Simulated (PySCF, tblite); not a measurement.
**C₅H₁₀B₂O₂: geometry, infrared bands and NMR shifts**

What infrared bands and NMR shifts should C₅H₁₀B₂O₂ (`COC1=CCOBCB1`) show?

The runs use tblite 0.8.0 and PySCF 2.14.0, with density-fitted response routines of our own; the level of theory stands in each step. All values are computed, except where a source is named. Atoms count from 0, in the outputs and in this text.

## 1. Starting geometry

19 atoms, charge 0, multiplicity 1; geometry from: force field or distance geometry start.

Bonds of the start (Å): C0–O1 1.44, O1–C2 1.39, C2–C3 1.36, C3–C4 1.51, C4–O5 1.42, O5–B6 1.47, B6–C7 1.59, C7–B8 1.59, B8–C2 1.60, C0–H9 1.10, C0–H10 1.11, C0–H11 1.11, C3–H12 1.07, C4–H13 1.11, C4–H14 1.12, B6–H15 1.19, C7–H16 1.11, C7–H17 1.11, B8–H18 1.18.

## 2. Optimising the geometry with GFN2-xTB

What the job is given:

```
{"job": {"kind": "relax", "xc": "GFN2-xTB", "basis": "xTB"}, "charge": 0, "multiplicity": 1}
C      3.021400    -0.551900     0.248200
O      2.106500     0.547900     0.086400
C      0.724800     0.453000     0.230700
C      0.018200     1.597000     0.027200
C     -1.465500     1.741900     0.271100
O     -2.207700     0.980600    -0.670200
B     -2.438100    -0.360500    -0.121200
C     -1.273800    -1.436300    -0.177100
B      0.019200    -0.929700     0.598300
H      4.040800    -0.199000     0.049800
H      2.967100    -0.938400     1.286900
H      2.759100    -1.359000    -0.470300
H      0.562100     2.486000    -0.224700
H     -1.715800     1.543800     1.331800
H     -1.725300     2.819500     0.099400
H     -3.434600    -0.591200     0.493100
H     -1.631800    -2.381900     0.286000
H     -1.019700    -1.640800    -1.242000
H      0.683100    -1.771800     1.078700
```

Started as:

```
> OMP_NUM_THREADS=1 python probes_run.py task.json out
```

The driver reads the jobs from task.json and runs them one after another.

Output:

```text
step      E/eV     max force
  0    -717.17755    2.348
  1    -717.37652    1.368
  2    -717.50428    1.081
  3    -717.56139    0.765
  4    -717.60992    0.444
  5    -717.62658    0.436
  6    -717.67886    0.539
  7    -717.70768    0.486
  8    -717.75044    0.549
  9    -717.80542    0.641
 10    -717.89061    0.831
 11    -717.98654    0.896
 12    -718.07869    0.666
 13    -718.12826    0.465
 14    -718.17167    0.771
 15    -718.21203    0.721
 16    -718.25387    0.462
 17    -718.29104    0.349
 18    -718.31344    0.340
 19    -718.33449    0.334
 20    -718.35350    0.328
 21    -718.36981    0.343
 22    -718.37877    0.217
 23    -718.38317    0.162
 24    -718.38656    0.150
 25    -718.39029    0.153
 26    -718.39432    0.183
 27    -718.39741    0.135
 28    -718.40049    0.140
 29    -718.40389    0.141
 30    -718.40736    0.147
 31    -718.41012    0.130
 32    -718.41229    0.106
 33    -718.41455    0.143
 34    -718.41738    0.154
 35    -718.42057    0.133
 36    -718.42330    0.124
 37    -718.42535    0.113
 38    -718.42753    0.126
 39    -718.43114    0.206
 40    -718.43678    0.274
 41    -718.44346    0.255
 42    -718.44964    0.163
 43    -718.45490    0.153
 44    -718.45964    0.194
 45    -718.46486    0.218
 46    -718.46886    0.168
 47    -718.47093    0.159
 48    -718.47323    0.113
 49    -718.47559    0.103
 50    -718.47822    0.112
 51    -718.48065    0.095
 52    -718.48240    0.103
 53    -718.48389    0.093
 54    -718.48604    0.112
 55    -718.48829    0.106
 56    -718.49033    0.085
 57    -718.49214    0.106
 58    -718.49414    0.096
 59    -718.49619    0.109
 60    -718.49792    0.108
 61    -718.49927    0.089
 62    -718.50063    0.087
 63    -718.50241    0.088
 64    -718.50414    0.078
 65    -718.50544    0.071
 66    -718.50648    0.077
 67    -718.50797    0.085
 68    -718.51016    0.099
 69    -718.51265    0.118
 70    -718.51491    0.127
 71    -718.51723    0.120
 72    -718.52005    0.128
 73    -718.52387    0.211
 74    -718.52785    0.191
 75    -718.53327    0.174
 76    -718.53985    0.195
 77    -718.54790    0.268
 78    -718.55542    0.259
 79    -718.56298    0.276
 80    -718.56679    0.178
 81    -718.56980    0.360
 82    -718.57741    0.220
 83    -718.58243    0.114
 84    -718.59131    0.155
 85    -718.59455    0.177
 86    -718.59924    0.184
 87    -718.60543    0.217
 88    -718.61501    0.255
 89    -718.61994    0.299
 90    -718.62525    0.166
 91    -718.62887    0.121
 92    -718.63227    0.121
 93    -718.63342    0.095
 94    -718.63468    0.072
 95    -718.63557    0.063
 96    -718.63618    0.063
 97    -718.63699    0.067
 98    -718.63770    0.051
 99    -718.63820    0.049
100    -718.63857    0.054
101    -718.63893    0.055
102    -718.63939    0.050
103    -718.63984    0.043
104    -718.64031    0.048
105    -718.64082    0.048
106    -718.64138    0.057
107    -718.64216    0.054
108    -718.64295    0.051
109    -718.64350    0.040
110    -718.64384    0.038
111    -718.64413    0.050
112    -718.64443    0.056
113    -718.64474    0.051
114    -718.64505    0.036
115    -718.64535    0.036
116    -718.64559    0.031
117    -718.64576    0.026
118    -718.64589    0.022
119    -718.64597    0.021
120    -718.64604    0.018
121    -718.64611    0.017
122    -718.64619    0.023
123    -718.64630    0.024
124    -718.64643    0.027
125    -718.64660    0.030
126    -718.64677    0.029
127    -718.64694    0.025
128    -718.64709    0.023
129    -718.64719    0.020
130    -718.64726    0.016
131    -718.64730    0.014
132    -718.64733    0.010
133    -718.64736    0.010
```

Relaxation path: (not every step is listed)

| step | energy from step 0 (eV) | largest force (eV/Å) |
| --- | --- | --- |
| 0 | 0.0000 | 2.3477 |
| 1 | -0.1990 | 1.3685 |
| 2 | -0.3267 | 1.0809 |
| 3 | -0.3838 | 0.7654 |
| 4 | -0.4324 | 0.4440 |
| 5 | -0.4490 | 0.4358 |
| 6 | -0.5013 | 0.5386 |
| 7 | -0.5301 | 0.4861 |
| 8 | -0.5729 | 0.5486 |
| 20 | -1.1760 | 0.3282 |
| 32 | -1.2347 | 0.1056 |
| 44 | -1.2821 | 0.1940 |
| 56 | -1.3128 | 0.0849 |
| 68 | -1.3326 | 0.0986 |
| 80 | -1.3892 | 0.1776 |
| 92 | -1.4547 | 0.1208 |
| 104 | -1.4628 | 0.0480 |
| 116 | -1.4680 | 0.0309 |
| 128 | -1.4695 | 0.0228 |
| 129 | -1.4696 | 0.0197 |
| 130 | -1.4697 | 0.0163 |
| 131 | -1.4697 | 0.0136 |
| 132 | -1.4698 | 0.0100 |
| 133 | -1.4698 | 0.0097 |

Distances of close pairs at the start and the end, largest changes first:

| bond | before (Å) | after (Å) | change (Å) |
| --- | --- | --- | --- |
| O5–B6 | 1.467 | 1.323 | -0.145 |
| C2–B8 | 1.595 | 1.557 | -0.038 |
| C0–O1 | 1.440 | 1.404 | -0.036 |
| C7–B8 | 1.591 | 1.556 | -0.035 |
| C7–H16 | 1.112 | 1.086 | -0.026 |
| C7–H17 | 1.114 | 1.091 | -0.022 |
| B6–H15 | 1.193 | 1.172 | -0.021 |
| C4–H14 | 1.122 | 1.101 | -0.021 |

The end geometry stands in the next job.

## 3. Infrared spectrum with GFN2-xTB

What the job is given:

```
{"job": {"kind": "ir", "xc": "GFN2-xTB", "basis": "xTB"}, "charge": 0, "multiplicity": 1}
C      2.941305    -0.580961     0.405182
O      2.107511     0.548841     0.415664
C      0.747661     0.365147     0.242992
C      0.057285     1.524706     0.225630
C     -1.414716     1.716784     0.042127
O     -2.258925     0.831788     0.760899
B     -2.282543    -0.478874     0.585267
C     -1.318149    -1.194436    -0.475935
B      0.087149    -1.043169     0.174305
H      3.960725    -0.196856     0.374110
H      2.813264    -1.186244     1.308020
H      2.761113    -1.208616    -0.473069
H      0.620075     2.437718     0.372339
H     -1.689381     2.725156     0.368855
H     -1.660258     1.627373    -1.027514
H     -3.046224    -1.067443     1.251132
H     -1.612233    -2.222689    -0.666282
H     -1.411063    -0.624922    -1.402140
H      0.587601    -1.964053     0.700556
```

Output:

```text
mode    cm-1     km/mol
  1      80.6      2.26
  2     100.1      4.78
  3     165.4      2.76
  4     205.8      2.33
  5     227.2      2.04
  6     264.1      1.89
  7     297.8      1.93
  8     320.3      0.95
  9     373.0      0.96
 10     419.5      6.65
 11     466.7      5.06
 12     527.1      3.44
 13     640.6     16.50
 14     692.3      6.60
 15     725.0      3.13
 16     756.2     50.15
 17     813.9     39.61
 18     844.3     11.16
 19     879.9      9.61
 20     920.7     67.68
 21     953.7     16.57
 22     981.7      7.12
 23    1014.7     68.15
 24    1037.0     23.32
 25    1067.0     70.76
 26    1087.7    344.52
 27    1119.9      2.45
 28    1124.8      4.34
 29    1151.3    103.90
 30    1166.8     33.47
 31    1205.8     61.11
 32    1216.8     43.46
 33    1289.9    105.10
 34    1326.5     15.93
 35    1363.8    138.23
 36    1404.6      1.73
 37    1449.8      4.57
 38    1469.1      5.75
 39    1476.9      0.22
 40    1486.3      9.34
 41    1613.8     32.63
 42    2616.6    126.46
 43    2623.0    190.44
 44    2841.0     32.56
 45    2930.4     46.64
 46    2942.0     29.50
 47    2947.0     45.55
 48    2966.0     22.14
 49    3013.4     23.85
 50    3033.7     49.87
 51    3057.6     27.90
```

Which atoms move in the most intense modes:

| cm⁻¹ | km/mol | atoms |
| --- | --- | --- |
| 1015 | 68.2 | C0 23 %, C2 20 %, O1 15 % |
| 1067 | 70.8 | H15 37 %, O5 12 % |
| 1088 | 344.5 | C7 18 %, B8 14 %, H16 12 %, H18 10 % |
| 1151 | 103.9 | O1 29 %, C0 13 % |
| 1290 | 105.1 | H13 32 %, B6 30 %, O5 13 %, C4 13 % |
| 1364 | 138.2 | H13 33 %, B6 21 %, O5 21 % |
| 2617 | 126.5 | H18 77 %, H15 15 % |
| 2623 | 190.4 | H15 77 %, H18 15 % |

## 4. Nuclear shieldings: PBE0/pcSseg-1

The job, as its differences from that of step 3:

```diff
@@ -1,2 +1,2 @@
-{"job": {"kind": "ir", "xc": "GFN2-xTB", "basis": "xTB"}, "charge": 0, "multiplicity": 1}
+{"job": {"kind": "nmr", "xc": "PBE0", "basis": "pcSseg-1"}, "charge": 0, "multiplicity": 1}
 C      2.941305    -0.580961     0.405182
```

Level: GIAO PBE0/pcSseg-1 NMR shielding, non-relativistic, gas phase.

Output:

```text
coarse grid: 15976 points
cycle   1  E = -396.0032281449  dE =  1.280e+00  |g| = 7.456e-01  |ddm| = 3.853e+00
cycle   2  E = -395.8902691520  dE =  1.130e-01  |g| = 1.096e+00  |ddm| = 1.431e+00
cycle   3  E = -396.1080495319  dE = -2.178e-01  |g| = 1.441e-01  |ddm| = 9.190e-01
cycle   4  E = -396.1119158348  dE = -3.866e-03  |g| = 4.939e-02  |ddm| = 1.376e-01
cycle   5  E = -396.1124425825  dE = -5.267e-04  |g| = 1.634e-02  |ddm| = 5.027e-02
cycle   6  E = -396.1125029738  dE = -6.039e-05  |g| = 7.449e-03  |ddm| = 2.097e-02
cycle   7  E = -396.1125170411  dE = -1.407e-05  |g| = 1.215e-03  |ddm| = 6.925e-03
cycle   8  E = -396.1125173497  dE = -3.087e-07  |g| = 3.354e-04  |ddm| = 1.157e-03
final grid: 154592 points
cycle   9  E = -396.1858991677  dE = -6.272e-05  |g| = 1.535e-02  |ddm| = 4.419e-02
cycle  10  E = -396.1858395389  dE =  5.963e-05  |g| = 2.395e-02  |ddm| = 2.438e-02
cycle  11  E = -396.1859437581  dE = -1.042e-04  |g| = 2.188e-03  |ddm| = 1.580e-02
cycle  12  E = -396.1859448351  dE = -1.077e-06  |g| = 4.516e-04  |ddm| = 2.165e-03
cycle  13  E = -396.1859448701  dE = -3.500e-08  |g| = 2.662e-04  |ddm| = 6.153e-04
cycle  14  E = -396.1859448885  dE = -1.839e-08  |g| = 4.493e-05  |ddm| = 2.552e-04
cycle  15  E = -396.1859448889  dE = -4.047e-10  |g| = 1.946e-05  |ddm| = 5.165e-05
converged SCF energy = -396.1859448889

GIAO shielding tensors (ppm)
atom      isotropic    diamagn.    paramagn.     s11        s22        s33       span
  0 C      126.887     244.020    -117.133    101.906    104.490    174.266     72.361
  1 O      220.660     395.713    -175.052     98.491    267.516    295.974    197.483
  2 C        5.934     257.549    -251.615    -92.915      9.256    101.461    194.375
  3 C       51.335     257.701    -206.366    -42.771     54.395    142.382    185.152
  4 C      118.190     246.319    -128.129     93.604    103.339    157.627     64.023
  5 O      104.875     392.429    -287.554    -70.539     23.815    361.350    431.889
  6 B       55.971     194.508    -138.537     13.951     49.829    104.134     90.183
  7 C      143.967     259.573    -115.607     71.890    160.173    199.837    127.947
  8 B       34.754     195.368    -160.614    -35.443      9.393    130.311    165.753
  9 H       27.688      27.486       0.202     23.775     26.160     33.129      9.354
 10 H       27.558      29.010      -1.452     24.186     25.326     33.161      8.975
 11 H       28.312      29.782      -1.469     25.502     25.965     33.470      7.968
 12 H       25.108      33.085      -7.977     22.705     23.664     28.955      6.250
 13 H       26.502      28.236      -1.734     21.665     27.071     30.771      9.106
 14 H       26.645      30.532      -3.887     23.368     25.691     30.877      7.509
 15 H       26.330      29.160      -2.830     24.429     25.625     28.938      4.509
 16 H       28.352      31.272      -2.920     26.261     27.244     31.551      5.290
 17 H       30.105      34.309      -4.204     26.385     28.832     35.097      8.712
 18 H       24.485      32.358      -7.874     19.139     24.907     29.408     10.269
```

Wall time 71 s (1 thread of Arm Neoverse N1, shared host); peak memory 0.92 GiB.

The references, computed at this level on geometries of the same kind, shield at (ppm): 1H TMS 31.72, 13C TMS 186.9, 17O H2O 336.1, 11B BF3·OEt2 100.1. Their shielding less the atom's gives the shift. The references are single molecules in the gas phase, so shifts against H2O, NH3, PH3, H3PO4 or CFCl3 are not on the usual liquid scales and can be off by tens of ppm. Atoms listed in one row are averaged.

| atoms | environment | σ (ppm) | δ (ppm) | δ scaled to CDCl3 |
| --- | --- | --- | --- | --- |
| C2 | alkene carbon bearing oxygen | 5.9 | 181.0 | 174.7 |
| C3 | β carbon of an enol-ether or enamine type C=C | 51.3 | 135.6 | 130.4 |
| C4 | allylic sp3 CH2 bonded to O | 118.2 | 68.7 | 65.2 |
| C0 | methyl carbon bonded to O | 126.9 | 60.0 | 56.7 |
| C7 | sp3 CH2 bonded to 2 B | 144.0 | 43.0 | 40.0 |
| H18 | hydrogen on a boron bonded to 2 C, in a 7-membered ring | 24.48 | 7.23 | – |
| H12 | hydrogen on a β carbon of an enol-ether or enamine type C=C | 25.11 | 6.61 | 6.34 |
| H15 | hydrogen on a boron bonded to C, O, in a 7-membered ring | 26.33 | 5.39 | – |
| H13, H14 | hydrogen on an allylic sp3 CH2 bonded to O | 26.57 | 5.14 | 4.95 |
| H9, H10, H11 | hydrogen on a methyl carbon bonded to O | 27.85 | 3.86 | 3.75 |
| H16, H17 | hydrogen on an sp3 CH2 bonded to 2 B | 29.23 | 2.49 | 2.45 |
| O5 | oxygen bonded to C, B, in a 7-membered ring | 104.9 | 231.2 | – |
| O1 | ether oxygen | 220.7 | 115.4 | – |
| B8 | boron bonded to 2 C, H, in a 7-membered ring | 34.8 | 65.3 | – |
| B6 | boron bonded to C, O, H, in a 7-membered ring | 56.0 | 44.1 | – |

The scaled column applies a straight-line fit of computed shieldings to shifts measured in CDCl3 (root-mean-square error 0.16 ppm for H, 1.9 ppm for C).

Charges from the same density, by scheme (e):

| atoms | Mulliken | IAO | Hirshfeld | ESP fit |
| --- | --- | --- | --- | --- |
| C0 | -0.04 | -0.20 | -0.04 | -0.14 |
| O1 | -0.49 | -0.34 | -0.12 | -0.28 |
| C2 | 0.03 | 0.08 | 0.00 | 0.06 |
| C3 | -0.24 | -0.18 | -0.06 | -0.32 |
| C4 | 0.12 | -0.07 | 0.02 | 0.23 |
| O5 | -0.46 | -0.35 | -0.15 | -0.50 |
| B6 | 0.37 | 0.28 | 0.19 | 0.66 |
| C7 | -0.64 | -0.56 | -0.21 | -0.87 |
| B8 | 0.30 | 0.09 | 0.13 | 0.49 |

Mayer bond orders: C0–O1 0.91, O1–C2 0.97, C2–C3 1.75, C3–C4 1.07, C4–O5 0.87, O5–B6 1.27, B6–C7 0.92, C7–B8 1.04, B8–C2 0.98.

Ring of atoms C2, C3, C4, O5, B6, C7, B8: NICS(0) -1.3, NICS(1) -2.8, NICS(1)zz -0.7 ppm (means of both faces; NICS(1) differs between them: -4.8 and -0.7).

The two faces differ (NICS(1)zz -4.3 and 3.0 ppm).

## 5. What came out

| quantity | value |
| --- | --- |
| strongest single infrared mode (GFN2-xTB) | 1088 cm⁻¹, 345 km/mol |
| zero-point energy (GFN2-xTB) | 92.5 kcal/mol |
| 13C shifts against TMS (PBE0/pcSseg-1) | 181.0, 135.6, 68.7, 60.0, 43.0 ppm |
| 1H shifts against TMS (PBE0/pcSseg-1, means over atoms taken as alike) | 7.23, 6.61, 5.39, 5.14, 3.86, 2.49 ppm |
| 17O shifts against H2O (PBE0/pcSseg-1) | 231.2, 115.4 ppm |
| 11B shifts against BF3·OEt2 (PBE0/pcSseg-1) | 65.3, 44.1 ppm |

Relaxing lowered the energy by 1.470 eV in 133 steps; the close pair that moved most is O5–B6, from 1.467 to 1.323 Å. All 51 modes are real, so the xTB geometry is a minimum. The strongest single mode, at 1088 cm⁻¹, is spread over several atoms, C7, B8, H16, H18 among them. Unscaled tight-binding wavenumbers are off by several per cent, some by more. Its intensities can rank the bands wrongly. C2 (alkene carbon bearing oxygen) lies farthest downfield among carbon, at 181.0 ppm; an sp2 carbon further deshielded by the attached heteroatom. At PBE0/pcSseg-1: The largest span, 432 ppm, is at O5, where the paramagnetic term is -288 ppm.
